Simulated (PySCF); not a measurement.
**ReO2F2: how settings move a single point**

Which settings matter for ReO2F2? Each run alters one on purpose. The species was built from a template and needn't be a known compound.

The runs use PySCF 2.14.0; r2SCAN, Re def2-SVP with ECP60, O def2-SVP, F def2-SVP; scalar-relativistic core potentials, no spin–orbit coupling.

2 further runs of the same task are left out: 1 for a known fault of the program, 1 set aside as unsound or not needed.

## Step 1: Where the work starts

5 atoms, charge 0, spin multiplicity 2.

Bond lengths: Re1–O2 1.695 Å, Re1–O3 1.695 Å, Re1–F4 1.873 Å, Re1–F5 1.873 Å. Angles: O2–Re1–O3 113.3°, O2–Re1–F4 114.0°, O2–Re1–F5 114.0°, O3–Re1–F4 114.0°, O3–Re1–F5 114.0°, F4–Re1–F5 84.4°.

As a file:

```xyz
5
F2O2Re
Re    0.00000    0.00000    0.16998
O     1.00087    1.00087    1.10199
O    -1.00087   -1.00087    1.10199
F     0.88963   -0.88963   -1.21809
F    -0.88963    0.88963   -1.21809
```

Formal oxidation states: Re +6. An earlier session relaxed this geometry at r2SCAN, Re def2-SVP with ECP60, O def2-SVP, F def2-SVP (doublet, point group C2v).

The sound run used a (50, 194) grid (finer on f atoms), a threshold of 1e-8 and at most 55 cycles, and ended at -428.166801 Eh.

## Step 2: Altered run 1

The input, run.py (the lines that set the calculation):

```python
mol = gto.M(atom='''
Re     0.00000     0.00000     0.16998
O      1.00087     1.00087     1.10199
O     -1.00087    -1.00087     1.10199
F      0.88963    -0.88963    -1.21809
F     -0.88963     0.88963    -1.21809''',
    basis={'Re': 'def2-SVP', 'O': 'def2-SVP', 'F': 'def2-SVP'},
    ecp={'Re': 'def2-SVP'},
    charge=0, spin=1)
mf = dft.UKS(mol, xc='R2SCAN')
mf.grids.atom_grid = (50, 194)
mf = mf.density_fit()  # fitting sets: Re def2-universal-JKFIT, O def2-universal-JKFIT, F def2-universal-JKFIT
mf.conv_tol = 1e-08; mf.max_cycle = 55
mf.kernel(dm0)  # dm0: smeared density
```

Launch:

```bash
$ OMP_NUM_THREADS=2 python run.py
```

What it wrote:

```text
init E= -428.110251276506
  HOMO = -0.233286120608  LUMO = -0.185069610392  gap/eV = 1.31204
cycle= 1 E= -428.165673901072  delta_E= -0.0554  |g|= 0.0474  |ddm|= 0.449
  HOMO = -0.250965393876  LUMO = -0.186850860449  gap/eV = 1.74465
cycle= 2 E= -428.160058178225  delta_E= 0.00562  |g|= 0.131  |ddm|= 0.136
  HOMO = -0.244495317039  LUMO = -0.17857579428  gap/eV = 1.79376
cycle= 3 E= -428.166498068898  delta_E= -0.00644  |g|= 0.0268  |ddm|= 0.0989
  HOMO = -0.245095768929  LUMO = -0.178533665917  gap/eV = 1.81125
cycle= 4 E= -428.16660077432  delta_E= -0.000103  |g|= 0.0218  |ddm|= 0.0307
  HOMO = -0.244694707182  LUMO = -0.17729954595  gap/eV = 1.83392
cycle= 5 E= -428.166791402466  delta_E= -0.000191  |g|= 0.00325  |ddm|= 0.0163
  HOMO = -0.245507549825  LUMO = -0.17772825459  gap/eV = 1.84437
cycle= 6 E= -428.166798739146  delta_E= -7.34e-06  |g|= 0.00103  |ddm|= 0.00471
  HOMO = -0.245404610206  LUMO = -0.177478053261  gap/eV = 1.84838
cycle= 7 E= -428.166800468244  delta_E= -1.73e-06  |g|= 0.000342  |ddm|= 0.00285
  HOMO = -0.245471111525  LUMO = -0.17751314448  gap/eV = 1.84923
cycle= 8 E= -428.166800678326  delta_E= -2.1e-07  |g|= 0.000141  |ddm|= 0.00113
  HOMO = -0.245460350412  LUMO = -0.177496058204  gap/eV = 1.84940
cycle= 9 E= -428.166800694382  delta_E= -1.61e-08  |g|= 2.54e-05  |ddm|= 0.000282
  HOMO = -0.245463734401  LUMO = -0.177497448802  gap/eV = 1.84946
cycle= 10 E= -428.166800694491  delta_E= -1.09e-10  |g|= 3.39e-05  |ddm|= 5.91e-05
  HOMO = -0.245462674985  LUMO = -0.177495637307  gap/eV = 1.84948
Extra cycle  E= -428.166800684689  delta_E= 9.8e-09  |g|= 0.000157  |ddm|= 0.00013
converged SCF energy = -428.166800684689  <S^2> = 0.75646477  2S+1 = 2.0064544
```

Wall time 4 s (2 threads of Arm Neoverse V2, shared host).

Changed: the starting guess (smeared density). It converges in 10 cycles, at the sound run's energy within 0.001 eV, with a largest force component of 0.01 eV/Å. The result survives the change.

## Step 3: Altered run 2

Edit run.py (the lines that set the calculation) of step 2 so:

```diff
@@ -12,3 +12,3 @@
 mf = mf.density_fit()  # fitting sets: Re def2-universal-JKFIT, O def2-universal-JKFIT, F def2-universal-JKFIT
-mf.conv_tol = 1e-08; mf.max_cycle = 55
-mf.kernel(dm0)  # dm0: smeared density
+mf.conv_tol = 0.001; mf.max_cycle = 55
+mf.kernel(dm0)  # dm0: free metal ions and neutral atoms
```

Launch:

```bash
$ OMP_NUM_THREADS=2 python run.py
```

What it wrote:

```text
init E= -438.522564991471
  HOMO = -0.135844193982  LUMO = -0.118841199481  gap/eV = 0.46268
cycle= 1 E= -427.389038439058  delta_E= 11.1  |g|= 1.52  |ddm|= 2.65
  HOMO = -0.165615362051  LUMO = -0.119495690811  gap/eV = 1.25498
cycle= 2 E= -426.385287555588  delta_E=    1  |g|= 2.18  |ddm|= 2.26
  HOMO = -0.273468263545  LUMO = -0.219842952159  gap/eV = 1.45922
cycle= 3 E= -428.018941791821  delta_E= -1.63  |g|= 0.595  |ddm|= 1.51
  HOMO = -0.217552634441  LUMO = -0.154728282957  gap/eV = 1.70954
cycle= 4 E= -427.977689685748  delta_E= 0.0413  |g|= 0.685  |ddm|= 0.854
  HOMO = -0.23658273404  LUMO = -0.171232507276  gap/eV = 1.77827
cycle= 5 E= -428.166074951431  delta_E= -0.188  |g|= 0.04  |ddm|= 0.438
  HOMO = -0.248765089216  LUMO = -0.181988982665  gap/eV = 1.81707
cycle= 6 E= -428.166462363539  delta_E= -0.000387  |g|= 0.027  |ddm|= 0.065
  HOMO = -0.240099480925  LUMO = -0.171702678215  gap/eV = 1.86117
Extra cycle  E= -428.164540412088  delta_E= 0.00192  |g|= 0.0746  |ddm|= 0.0799
converged SCF energy = -428.164540412088  <S^2> = 0.75605855  2S+1 = 2.0060494
```

Wall time 3.2 s (2 threads of Arm Neoverse V2, shared host).

Changed: the SCF threshold (0.001). It converges in 6 cycles, +0.062 eV from the sound run, with a largest force component of 0.45 eV/Å. The setting is unsound, so these numbers aren't the compound's.

## Step 4: Altered run 3

Edit run.py (the lines that set the calculation) of step 3 so:

```diff
@@ -2,3 +2,3 @@
 Re     0.00000     0.00000     0.16998
-O      1.00087     1.00087     1.10199
+O      0.29529     0.29529     0.44495
 O     -1.00087    -1.00087     1.10199
@@ -12,3 +12,3 @@
 mf = mf.density_fit()  # fitting sets: Re def2-universal-JKFIT, O def2-universal-JKFIT, F def2-universal-JKFIT
-mf.conv_tol = 0.001; mf.max_cycle = 55
+mf.conv_tol = 1e-08; mf.max_cycle = 66
 mf.kernel(dm0)  # dm0: free metal ions and neutral atoms
```

Launch:

```bash
$ OMP_NUM_THREADS=2 python run.py
```

What it wrote:

```text
init E= -381.850256972992
  HOMO = -0.141741619489  LUMO = -0.135501204825  gap/eV = 0.16981
cycle= 1 E= -392.764555165969  delta_E= -10.9  |g|= 1.21  |ddm|= 6.73
  HOMO = -0.101972813908  LUMO = -0.0923543373193  gap/eV = 0.26173
cycle= 2 E= -389.439679964445  delta_E= 3.32  |g|= 2.79  |ddm|= 2.99
  HOMO = -0.326074945722  LUMO = -0.296628018713  gap/eV = 0.80129
cycle= 3 E= -392.565739600156  delta_E= -3.13  |g|= 1.31  |ddm|= 2.92
  HOMO = -0.218724925655  LUMO = -0.200330502313  gap/eV = 0.50054
cycle= 4 E= -393.211831160008  delta_E= -0.646  |g|= 0.442  |ddm|=  1.4
  HOMO = -0.212540048943  LUMO = -0.17697476191  gap/eV = 0.96778
cycle= 5 E= -393.287753874137  delta_E= -0.0759  |g|= 0.138  |ddm|= 0.368
  HOMO = -0.220090925724  LUMO = -0.179498454753  gap/eV = 1.10458
cycle= 6 E= -393.293200026079  delta_E= -0.00545  |g|= 0.079  |ddm|= 0.114
  HOMO = -0.225923740503  LUMO = -0.184086666068  gap/eV = 1.13844
cycle= 7 E= -393.296048376443  delta_E= -0.00285  |g|= 0.00906  |ddm|= 0.0884
  HOMO = -0.224035583406  LUMO = -0.182202293407  gap/eV = 1.13834
cycle= 8 E= -393.296084175139  delta_E= -3.58e-05  |g|= 0.00316  |ddm|= 0.0189
  HOMO = -0.224197033111  LUMO = -0.182423042847  gap/eV = 1.13673
cycle= 9 E= -393.296090415029  delta_E= -6.24e-06  |g|= 0.00131  |ddm|= 0.00667
  HOMO = -0.224067344198  LUMO = -0.182287473166  gap/eV = 1.13689
cycle= 10 E= -393.296092288967  delta_E= -1.87e-06  |g|= 0.000415  |ddm|= 0.00444
  HOMO = -0.224046675181  LUMO = -0.182259080469  gap/eV = 1.13710
cycle= 11 E= -393.296092490574  delta_E= -2.02e-07  |g|= 0.000171  |ddm|= 0.00172
  HOMO = -0.224059100885  LUMO = -0.182268241995  gap/eV = 1.13719
cycle= 12 E= -393.29609250974  delta_E= -1.92e-08  |g|= 5.65e-05  |ddm|= 0.000507
  HOMO = -0.224057052462  LUMO = -0.18226373192  gap/eV = 1.13725
cycle= 13 E= -393.296092511747  delta_E= -2.01e-09  |g|= 1.02e-05  |ddm|= 0.000139
  HOMO = -0.224060235765  LUMO = -0.182267547955  gap/eV = 1.13724
Extra cycle  E= -393.296092511402  delta_E= 3.45e-10  |g|= 3.05e-05  |ddm|= 4.23e-05
converged SCF energy = -393.296092511402  <S^2> = 0.75780007  2S+1 = 2.0077849
```

Wall time 4.6 s (2 threads of Arm Neoverse V2, shared host).

Changed: one atom's place (atom 2 put 0.5 Å from the metal); the cycle limit is 66. It converges in 13 cycles, +948.880 eV from the sound run, with a largest force component of 3167.66 eV/Å. The setting is unsound, so these numbers aren't the compound's.

## Step 5: Altered run 4

The input, run.py (the lines that set the calculation):

```python
mol = gto.M(atom='''
Re     0.00000     0.00000     0.16998
O      1.00087     1.00087     1.10199
O     -1.00087    -1.00087     1.10199
F      0.88963    -0.88963    -1.21809
F     -0.88963     0.88963    -1.21809''',
    basis={'Re': 'def2-SVP', 'O': 'def2-SVP', 'F': 'def2-SVP'},
    ecp={'Re': 'def2-SVP'},
    charge=0, spin=1)
mf = dft.UKS(mol, xc='R2SCAN')
mf.grids.atom_grid = (40, 110)
mf = mf.density_fit()  # fitting sets: Re def2-universal-JKFIT, O def2-universal-JKFIT, F def2-universal-JKFIT
mf.conv_tol = 1e-08; mf.max_cycle = 55
mf.kernel(dm0)  # dm0: free metal ions and neutral atoms
```

Launch:

```bash
$ OMP_NUM_THREADS=2 python run.py
```

What it wrote:

```text
init E= -438.525096480127
  HOMO = -0.135909940366  LUMO = -0.118940749129  gap/eV = 0.46176
cycle= 1 E= -427.391696725472  delta_E= 11.1  |g|= 1.53  |ddm|= 2.65
  HOMO = -0.165184860189  LUMO = -0.11918527121  gap/eV = 1.25171
cycle= 2 E= -426.38275907349  delta_E= 1.01  |g|= 2.18  |ddm|= 2.26
  HOMO = -0.273390266002  LUMO = -0.220061722822  gap/eV = 1.45114
cycle= 3 E= -428.016890723312  delta_E= -1.63  |g|= 0.605  |ddm|= 1.52
  HOMO = -0.217781171106  LUMO = -0.155274368992  gap/eV = 1.70090
cycle= 4 E= -427.982742357412  delta_E= 0.0341  |g|= 0.68  |ddm|= 0.857
  HOMO = -0.236435968633  LUMO = -0.171402990365  gap/eV = 1.76964
cycle= 5 E= -428.168466897452  delta_E= -0.186  |g|= 0.04  |ddm|= 0.435
  HOMO = -0.248605445869  LUMO = -0.182193733863  gap/eV = 1.80715
cycle= 6 E= -428.168847281999  delta_E= -0.00038  |g|= 0.0272  |ddm|= 0.065
  HOMO = -0.245043389679  LUMO = -0.177766317443  gap/eV = 1.83070
cycle= 7 E= -428.169175840392  delta_E= -0.000329  |g|= 0.00548  |ddm|= 0.0272
  HOMO = -0.245288325002  LUMO = -0.177843173246  gap/eV = 1.83528
cycle= 8 E= -428.169189254689  delta_E= -1.34e-05  |g|= 0.00107  |ddm|= 0.00406
  HOMO = -0.245240343034  LUMO = -0.17771268244  gap/eV = 1.83752
cycle= 9 E= -428.16918986072  delta_E= -6.06e-07  |g|= 0.000229  |ddm|= 0.00108
  HOMO = -0.245264446993  LUMO = -0.177695879533  gap/eV = 1.83863
cycle= 10 E= -428.169189938085  delta_E= -7.74e-08  |g|= 0.000116  |ddm|= 0.000568
  HOMO = -0.245274552226  LUMO = -0.177694277026  gap/eV = 1.83895
cycle= 11 E= -428.169189954542  delta_E= -1.65e-08  |g|= 2.44e-05  |ddm|= 0.000311
  HOMO = -0.245274002697  LUMO = -0.177693293287  gap/eV = 1.83896
cycle= 12 E= -428.169189955168  delta_E= -6.27e-10  |g|= 4.31e-06  |ddm|= 5.88e-05
  HOMO = -0.245273981288  LUMO = -0.177692957151  gap/eV = 1.83897
Extra cycle  E= -428.169189955142  delta_E= 2.65e-11  |g|= 1e-05  |ddm|= 1.04e-05
converged SCF energy = -428.169189955142  <S^2> = 0.75645448  2S+1 = 2.0064441
```

It took 3.2 s on 2 threads of Arm Neoverse V2, shared host.

Changed: the integration grid, to (40, 110). It converges in 12 cycles, -0.065 eV from the sound run, with a largest force component of 0.19 eV/Å. The setting is unsound, so these numbers aren't the compound's.

## Step 6: Altered run 5

The input, run.py (the lines that set the calculation):

```python
mol = gto.M(atom='''
Re     0.00000     0.00000     0.17847
O      1.05091     1.05091     1.15709
O     -1.05091    -1.05091     1.15709
F      0.93411    -0.93411    -1.27900
F     -0.93411     0.93411    -1.27900''',
    basis={'Re': 'def2-SVP', 'O': 'def2-SVP', 'F': 'def2-SVP'},
    ecp={'Re': 'def2-SVP'},
    charge=0, spin=1)
mf = dft.UKS(mol, xc='R2SCAN')
mf.grids.atom_grid = (50, 194)
mf = mf.density_fit()  # fitting sets: Re def2-universal-JKFIT, O def2-universal-JKFIT, F def2-universal-JKFIT
mf.conv_tol = 1e-08; mf.max_cycle = 55
mf.kernel(dm0)  # dm0: free metal ions and neutral atoms
```

Launch:

```bash
$ OMP_NUM_THREADS=2 python run.py
```

What it wrote:

```text
init E= -438.345336637035
  HOMO = -0.155079521531  LUMO = -0.140182381436  gap/eV = 0.40537
cycle= 1 E= -426.983060911393  delta_E= 11.4  |g|= 1.84  |ddm|= 2.68
  HOMO = -0.0961840748166  LUMO = -0.0838593396211  gap/eV = 0.33537
cycle= 2 E= -425.063076924441  delta_E= 1.92  |g|= 2.73  |ddm|= 2.81
  HOMO = -0.26425708328  LUMO = -0.25471131118  gap/eV = 0.25975
cycle= 3 E= -425.748005291284  delta_E= -0.685  |g|=  2.4  |ddm|= 2.68
  HOMO = -0.258024638462  LUMO = -0.205017500185  gap/eV = 1.44240
cycle= 4 E= -428.093731760071  delta_E= -2.35  |g|= 0.361  |ddm|= 1.72
  HOMO = -0.264782174633  LUMO = -0.200477585884  gap/eV = 1.74982
cycle= 5 E= -428.142053057367  delta_E= -0.0483  |g|= 0.0438  |ddm|= 0.244
  HOMO = -0.272330447759  LUMO = -0.204730262281  gap/eV = 1.83949
cycle= 6 E= -428.142730648112  delta_E= -0.000678  |g|= 0.0201  |ddm|= 0.0545
  HOMO = -0.269852036529  LUMO = -0.201174060717  gap/eV = 1.86882
cycle= 7 E= -428.142886721738  delta_E= -0.000156  |g|= 0.0083  |ddm|= 0.0201
  HOMO = -0.270395265345  LUMO = -0.201463231046  gap/eV = 1.87574
cycle= 8 E= -428.142921010419  delta_E= -3.43e-05  |g|= 0.00143  |ddm|= 0.00798
  HOMO = -0.270221452495  LUMO = -0.200995799316  gap/eV = 1.88373
cycle= 9 E= -428.142924350305  delta_E= -3.34e-06  |g|= 0.000919  |ddm|= 0.00355
  HOMO = -0.270356891917  LUMO = -0.200997317595  gap/eV = 1.88737
cycle= 10 E= -428.142925810049  delta_E= -1.46e-06  |g|= 0.0003  |ddm|= 0.00256
  HOMO = -0.270383882469  LUMO = -0.200952837891  gap/eV = 1.88931
cycle= 11 E= -428.14292617344  delta_E= -3.63e-07  |g|= 0.000126  |ddm|= 0.00201
  HOMO = -0.270379697401  LUMO = -0.200947424196  gap/eV = 1.88935
cycle= 12 E= -428.142926184308  delta_E= -1.09e-08  |g|= 2.14e-05  |ddm|= 0.000239
  HOMO = -0.270378445756  LUMO = -0.20094593409  gap/eV = 1.88935
cycle= 13 E= -428.142926184588  delta_E= -2.8e-10  |g|= 3.95e-06  |ddm|= 2.94e-05
  HOMO = -0.270379333912  LUMO = -0.200946491758  gap/eV = 1.88936
Extra cycle  E= -428.142926184485  delta_E= 1.03e-10  |g|= 1.64e-05  |ddm|= 1.36e-05
converged SCF energy = -428.142926184485  <S^2> = 0.76169747  2S+1 = 2.0116635
```

It took 4.5 s on 2 threads of Arm Neoverse V2, shared host.

Changed: the scale of all coordinates (1.05). It converges in 13 cycles, +0.650 eV from the sound run, with a largest force component of 2.56 eV/Å. The setting is unsound, so these numbers aren't the compound's.

## Step 7: Altered run 6

The input, run.py (the lines that set the calculation):

```python
mol = gto.M(atom='''
Re     0.00000     0.00000     0.16998
O      1.00087     1.00087     1.10199
O     -1.00087    -1.00087     1.10199
F      0.88963    -0.88963    -1.21809
F     -0.88963     0.88963    -1.21809''',
    basis={'Re': 'def2-SVP', 'O': 'def2-SVP', 'F': 'def2-SVP'},
    ecp={'Re': 'def2-SVP'},
    charge=0, spin=1)
mf = dft.UKS(mol, xc='R2SCAN')
mf.grids.atom_grid = (50, 194)
mf = mf.density_fit()  # fitting sets: Re def2-universal-JKFIT, O def2-universal-JKFIT, F def2-universal-JKFIT
mf.conv_tol = 1e-08; mf.max_cycle = 67
mf.kernel(dm0)  # dm0: core Hamiltonian
```

Launch:

```bash
$ OMP_NUM_THREADS=2 python run.py
```

What it wrote:

```text
init E= -398.834276946569
  HOMO = 0.562730153038  LUMO = 0.587775104514  gap/eV = 0.68151
cycle= 1 E= -342.180310407178  delta_E= 56.7  |g|= 9.32  |ddm|= 21.1
  HOMO = -2.67776455952  LUMO = -2.67531205136  gap/eV = 0.06674
cycle= 2 E= -357.08595885608  delta_E= -14.9  |g|= 7.96  |ddm|= 23.1
  HOMO = -0.457683261489  LUMO = -0.443022315026  gap/eV = 0.39894
cycle= 3 E= -407.160910043465  delta_E= -50.1  |g|= 6.14  |ddm|= 13.1
  HOMO = 0.00951358766777  LUMO = 0.0169583781862  gap/eV = 0.20258
cycle= 4 E= -419.439135739296  delta_E= -12.3  |g|= 3.96  |ddm|= 7.18
  HOMO = -0.37139098583  LUMO = -0.368802804829  gap/eV = 0.07043
cycle= 5 E= -427.816749502946  delta_E= -8.38  |g|= 0.937  |ddm|= 5.61
  HOMO = -0.240694613207  LUMO = -0.209943588186  gap/eV = 0.83678
cycle= 6 E= -426.210951548798  delta_E= 1.61  |g|= 2.25  |ddm|=  1.9
  HOMO = -0.247864907531  LUMO = -0.196833163188  gap/eV = 1.38864
cycle= 7 E= -428.145075018136  delta_E= -1.93  |g|= 0.219  |ddm|= 1.44
  HOMO = -0.253219971241  LUMO = -0.189809391286  gap/eV = 1.72549
cycle= 8 E= -428.160256286941  delta_E= -0.0152  |g|= 0.123  |ddm|= 0.131
  HOMO = -0.250464375418  LUMO = -0.182001442913  gap/eV = 1.86297
cycle= 9 E= -428.165503554366  delta_E= -0.00525  |g|= 0.0578  |ddm|= 0.133
  HOMO = -0.244594907397  LUMO = -0.176634915838  gap/eV = 1.84929
cycle= 10 E= -428.166655983664  delta_E= -0.00115  |g|= 0.018  |ddm|= 0.0324
  HOMO = -0.245152799047  LUMO = -0.177522010963  gap/eV = 1.84033
cycle= 11 E= -428.166797503069  delta_E= -0.000142  |g|= 0.00124  |ddm|= 0.0136
  HOMO = -0.245445078478  LUMO = -0.1775918591  gap/eV = 1.84638
cycle= 12 E= -428.166800026172  delta_E= -2.52e-06  |g|= 0.0007  |ddm|= 0.0033
  HOMO = -0.245460015966  LUMO = -0.177511003349  gap/eV = 1.84899
cycle= 13 E= -428.1668006506  delta_E= -6.24e-07  |g|= 0.00018  |ddm|= 0.00183
  HOMO = -0.245460038599  LUMO = -0.177494861053  gap/eV = 1.84943
cycle= 14 E= -428.166800693629  delta_E= -4.3e-08  |g|= 3.46e-05  |ddm|= 0.000502
  HOMO = -0.245463690744  LUMO = -0.177496718727  gap/eV = 1.84948
cycle= 15 E= -428.166800694922  delta_E= -1.29e-09  |g|= 9.75e-06  |ddm|= 8.63e-05
  HOMO = -0.245463451557  LUMO = -0.177496230781  gap/eV = 1.84948
Extra cycle  E= -428.166800694665  delta_E= 2.58e-10  |g|= 2.8e-05  |ddm|= 2.77e-05
converged SCF energy = -428.166800694665  <S^2> = 0.75646522  2S+1 = 2.0064548
```

It took 5 s on 2 threads of Arm Neoverse V2, shared host.

Changed: the starting guess (bare core Hamiltonian); the cycle limit is 67. It converges in 15 cycles, at the sound run's energy within 0.001 eV, with a largest force component of 0.01 eV/Å. The result survives the change.

## Step 8: Results

| run | changed | ending | energy change (eV) | cycles | time | usable |
| --- | --- | --- | --- | --- | --- | --- |
| 1 | the starting guess | converged | 0.000 | 10 | 4 s | yes |
| 2 | the SCF threshold | converged | +0.062 | 6 | 3.2 s | no |
| 3 | one atom's place | converged | +948.880 | 13 | 4.6 s | no |
| 4 | the integration grid | converged | -0.065 | 12 | 3.2 s | no |
| 5 | the scale of all coordinates | converged | +0.650 | 13 | 4.5 s | no |
| 6 | the starting guess | converged | 0.000 | 15 | 5 s | yes |

2 of 6 altered runs give a usable result. 4 ended normally with numbers unfit to quote.
